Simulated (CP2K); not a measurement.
**U-revPBE-D3(BJ)/TZV2P-MOLOPT-PBE-GTH (core potential) run of InHCl (SMILES [Cl][InH])**

What is the vertical ionisation energy of InHCl at U-revPBE-D3(BJ)/TZV2P-MOLOPT-PBE-GTH (core potential)? 

Program for the calculation: CP2K 2026.2.

### Step 1. The structure to begin with

The species is InHCl (3 atoms), meant as a doublet with charge 0. SMILES: `[Cl][InH]`. The shape is that of a PBE0-D4/def2-TZVP optimisation.

Bond lengths: Cl1–In2 2.365 Å, In2–H3 1.773 Å. Angles: Cl1–In2–H3 115.3°.

### Step 2. A single-point energy at U-revPBE-D3(BJ)/TZV2P-MOLOPT-PBE-GTH (core potential)

job.inp reads:

```
&GLOBAL
 PROJECT_NAME job
 RUN_TYPE ENERGY
 PRINT_LEVEL MEDIUM
&END
&FORCE_EVAL
 METHOD Quickstep
 &DFT
  BASIS_SET_FILE_NAME BASIS_MOLOPT_UZH
  POTENTIAL_FILE_NAME POTENTIAL_UZH
  MULTIPLICITY 2
  LSD T
  &QS
   METHOD GPW
   EPS_DEFAULT 1.0E-10
  &END
  &MGRID
   CUTOFF 400
   REL_CUTOFF 50
   NGRIDS 4
  &END
  &POISSON
   PERIODIC NONE
   POISSON_SOLVER MULTIPOLE
  &END
  &SCF
   SCF_GUESS ATOMIC
   EPS_SCF 1.0E-05
   MAX_SCF 40
   &OT
    MINIMIZER DIIS
    PRECONDITIONER FULL_ALL
   &END
   &OUTER_SCF
    EPS_SCF 1.0E-05
    MAX_SCF 2
   &END
  &END
  &XC
   &XC_FUNCTIONAL
    &PBE
     PARAMETRIZATION REVPBE
    &END
   &END
   &VDW_POTENTIAL
    POTENTIAL_TYPE PAIR_POTENTIAL
    &PAIR_POTENTIAL
     TYPE DFTD3(BJ)
     PARAMETER_FILE_NAME dftd3.dat
     REFERENCE_FUNCTIONAL revPBE
     R_CUTOFF 15
    &END
   &END
  &END
  &PRINT
   &MOMENTS
    PERIODIC F
    REFERENCE COM
    MAX_MOMENT 1
   &END
   &MO_CUBES
    NLUMO 2
    NHOMO -1
    WRITE_CUBE F
   &END
   &HIRSHFELD OFF
   &END
  &END
 &END
 &SUBSYS
  &CELL
   ABC 9.9 8.5 8.4
   PERIODIC NONE
  &END
  &COORD
   Cl    -1.649800     0.396800    -0.867400
   In     0.409500     0.542400     0.286100
   H      1.229400    -1.003900     0.568100
  &END
  &TOPOLOGY
   &CENTER_COORDINATES
   &END
  &END
  &KIND Cl
   BASIS_SET TZV2P-MOLOPT-PBE-GTH-q7
   POTENTIAL GTH-PBE-q7
  &END
  &KIND In
   BASIS_SET TZV2P-MOLOPT-PBE-GTH-q13
   POTENTIAL GTH-PBE-q13
  &END
  &KIND H
   BASIS_SET TZV2P-MOLOPT-PBE-GTH-q1
   POTENTIAL GTH-PBE-q1
  &END
 &END
&END
```

Started as:

```sh
OMP_NUM_THREADS=1 cp2k.psmp -i job.inp -o job.out
```

Standard output:

```text
CP2K| version string:                                       CP2K version 2026.2
[...]
 GLOBAL| Method name                                                        CP2K
[...]
 GLOBAL| Run type                                                         ENERGY
[...]
 DFT| Spin unrestricted (spin-polarized) Kohn-Sham calculation               UKS
 DFT| Multiplicity                                                             2
[...]
 DFT| Charge                                                                   0
[...]
 FUNCTIONAL| PBE:
[...]
 QS| Method:                                                                 GPW
[...]
 QS| Density cutoff [a.u.]:                                                200.0
[...]
 QS| Relative density cutoff [a.u.]:                                        25.0
[...]
                             - Atoms:                                          3
[...]
                             - Spherical basis functions:                     84
[...]
 Number of electrons:                                                         11
[...]
     1 OT DIIS     0.15E+00    2.9     0.10267469       -70.0250393720 -7.00E+01
[...]
    22 OT DIIS     0.15E+00    3.3     0.00000722       -71.9029591594 -6.93E-08
  *** SCF run converged in    22 steps ***
[...]
  Overlap energy of the core charge distribution:               0.00000001361285
  Self energy of the core charge distribution:               -125.07023955167794
  Core Hamiltonian energy:                                     36.34333297931212
  Hartree energy:                                              27.51559670278054
  Exchange-correlation energy:                                -10.68792041106255
  Dispersion energy:                                           -0.00372889237858
  Total energy:                                               -71.90295915941357
[...]
                     Mulliken Population Analysis
 #  Atom  Element  Kind  Atomic population (alpha,beta) Net charge  Spin moment
       1     Cl       1         3.750855     3.656842    -0.407697     0.094014
       2     In       2         6.568870     5.925971     0.505159     0.642899
       3     H        3         0.680275     0.417187    -0.097462     0.263088
 # Total charge and spin       11.000000    10.000000     0.000000     1.000000
[...]
  Dipole moment [Debye]
    X=  0.2282722E+01 Y=  0.4538550E+00 Z=  0.1340966E+01  Total=      2.6860741
[...]
 HOMO - LUMO gap [eV] :    3.015964
 ENERGY| Total FORCE_EVAL ( QS ) energy [hartree]            -71.902959159413570
[...]
```

Wall time 72 s (1 thread of Intel Xeon at 2.70GHz, shared host); peak memory 0.83 GiB.

### Step 3. The singlet cation

mol.inp reads:

```
&GLOBAL
  PROJECT mol
  RUN_TYPE ENERGY
  PRINT_LEVEL MEDIUM
&END GLOBAL
&FORCE_EVAL
  METHOD Quickstep
  &DFT
    BASIS_SET_FILE_NAME BASIS_MOLOPT_UZH
    POTENTIAL_FILE_NAME POTENTIAL_UZH
    CHARGE 1
    MULTIPLICITY 1
    &QS
      METHOD GPW
      EPS_DEFAULT 1.0E-10
    &END QS
    &MGRID
      CUTOFF 400
      REL_CUTOFF 50
      NGRIDS 4
    &END MGRID
    &POISSON
      PERIODIC NONE
      POISSON_SOLVER MULTIPOLE
    &END POISSON
    &SCF
      SCF_GUESS ATOMIC
      EPS_SCF 1.0E-06
      MAX_SCF 30
      &OT ON
        MINIMIZER CG
        PRECONDITIONER FULL_ALL
      &END OT
      &OUTER_SCF
        EPS_SCF 1.0E-06
        MAX_SCF 10
      &END OUTER_SCF
    &END SCF
    &XC
      &XC_FUNCTIONAL
        &PBE
          PARAMETRIZATION REVPBE
        &END PBE
      &END XC_FUNCTIONAL
      &VDW_POTENTIAL
        POTENTIAL_TYPE PAIR_POTENTIAL
        &PAIR_POTENTIAL
          TYPE DFTD3(BJ)
          PARAMETER_FILE_NAME dftd3.dat
          REFERENCE_FUNCTIONAL revPBE
          R_CUTOFF 15
        &END PAIR_POTENTIAL
      &END VDW_POTENTIAL
    &END XC
    &PRINT
      &MOMENTS
        PERIODIC F
        REFERENCE COM
        MAX_MOMENT 1
      &END MOMENTS
      &MO_CUBES
        NLUMO 1
        NHOMO -1
        WRITE_CUBE F
      &END MO_CUBES
      &HIRSHFELD OFF
      &END HIRSHFELD
    &END PRINT
  &END DFT
  &SUBSYS
    &CELL
      ABC [angstrom] 9.9 8.5 8.4
      PERIODIC NONE
    &END CELL
    &COORD
      Cl     3.510400     4.877550     3.482250
      In     5.569700     5.023150     4.635750
      H      6.389600     3.476850     4.917750
    &END COORD
    &KIND Cl
      BASIS_SET TZV2P-MOLOPT-PBE-GTH-q7
      POTENTIAL GTH-PBE-q7
    &END KIND
    &KIND In
      BASIS_SET TZV2P-MOLOPT-PBE-GTH-q13
      POTENTIAL GTH-PBE-q13
    &END KIND
    &KIND H
      BASIS_SET TZV2P-MOLOPT-PBE-GTH-q1
      POTENTIAL GTH-PBE-q1
    &END KIND
  &END SUBSYS
&END FORCE_EVAL
```

Started as:

```sh
OMP_NUM_THREADS=1 cp2k.psmp mol.inp > mol.out
```

Standard output:

```text
CP2K| version string:                                       CP2K version 2026.2
[...]
 GLOBAL| Method name                                                        CP2K
[...]
 GLOBAL| Run type                                                         ENERGY
[...]
 DFT| Spin restricted Kohn-Sham (RKS) calculation                            RKS
 DFT| Multiplicity                                                             1
[...]
 DFT| Charge                                                                   1
[...]
 FUNCTIONAL| PBE:
[...]
 QS| Method:                                                                 GPW
[...]
 QS| Density cutoff [a.u.]:                                                200.0
[...]
 QS| Relative density cutoff [a.u.]:                                        25.0
[...]
                             - Atoms:                                          3
[...]
                             - Spherical basis functions:                     84
[...]
 Number of electrons:                                                         20
[...]
     1 OT CG       0.15E+00    1.5     0.23974289       -69.3745414770 -6.94E+01
[...]
    28 OT CG       0.13E+00    1.6     0.00000068       -71.5998755020 -9.04E-11
  *** SCF run converged in    28 steps ***
[...]
  Overlap energy of the core charge distribution:               0.00000001361285
  Self energy of the core charge distribution:               -125.07023955167794
  Core Hamiltonian energy:                                     36.08216296108522
  Hartree energy:                                              27.80245367480324
  Exchange-correlation energy:                                -10.41052370741682
  Dispersion energy:                                           -0.00372889237858
  Total energy:                                               -71.59987550197202
[...]
                     Mulliken Population Analysis
 #  Atom  Element  Kind  Atomic population                           Net charge
       1     Cl       1          7.151358                             -0.151358
       2     In       2         11.890489                              1.109511
       3     H        3          0.958153                              0.041847
 # Total charge                             20.000000                  1.000000
[...]
  Dipole moment [Debye]
    X=  0.3113153E+01 Y=  0.6209483E+00 Z=  0.1827692E+01  Total=      3.6630257
[...]
 HOMO - LUMO gap [eV] :    1.907539
 ENERGY| Total FORCE_EVAL ( QS ) energy [hartree]            -71.599875501972022
[...]
```

It took 74 s on 1 thread of Intel Xeon at 2.70GHz, shared host; peak memory 0.67 GiB.

### Step 4. What came out

Level: U-revPBE-D3(BJ)/TZV2P-MOLOPT-PBE-GTH (core potential).

| quantity | value |
| --- | --- |
| doublet InHCl: total energy | -71.90296 Eh |
| doublet InHCl: dipole moment | 2.69 D |
| doublet InHCl: HOMO energy (highest over α and β) | -5.20 eV |
| doublet InHCl: LUMO energy (lowest over α and β) | -4.06 eV |
| doublet InHCl: dispersion energy | -9.79 kJ/mol |
| doublet InHCl: ⟨S²⟩ | 0.754 |
| singlet cation: total energy | -71.59988 Eh |
| singlet cation: HOMO energy | -13.18 eV |
| singlet cation: LUMO energy | -11.28 eV |
| singlet cation: HOMO–LUMO gap | 1.91 eV |
| singlet cation: dispersion energy | -9.79 kJ/mol |
| vertical ionisation energy (to the singlet cation) | 8.247 eV |

Removing an electron at fixed nuclei costs 8.25 eV (796 kJ/mol). Only the singlet of the ionised species was computed; a triplet could lie lower.
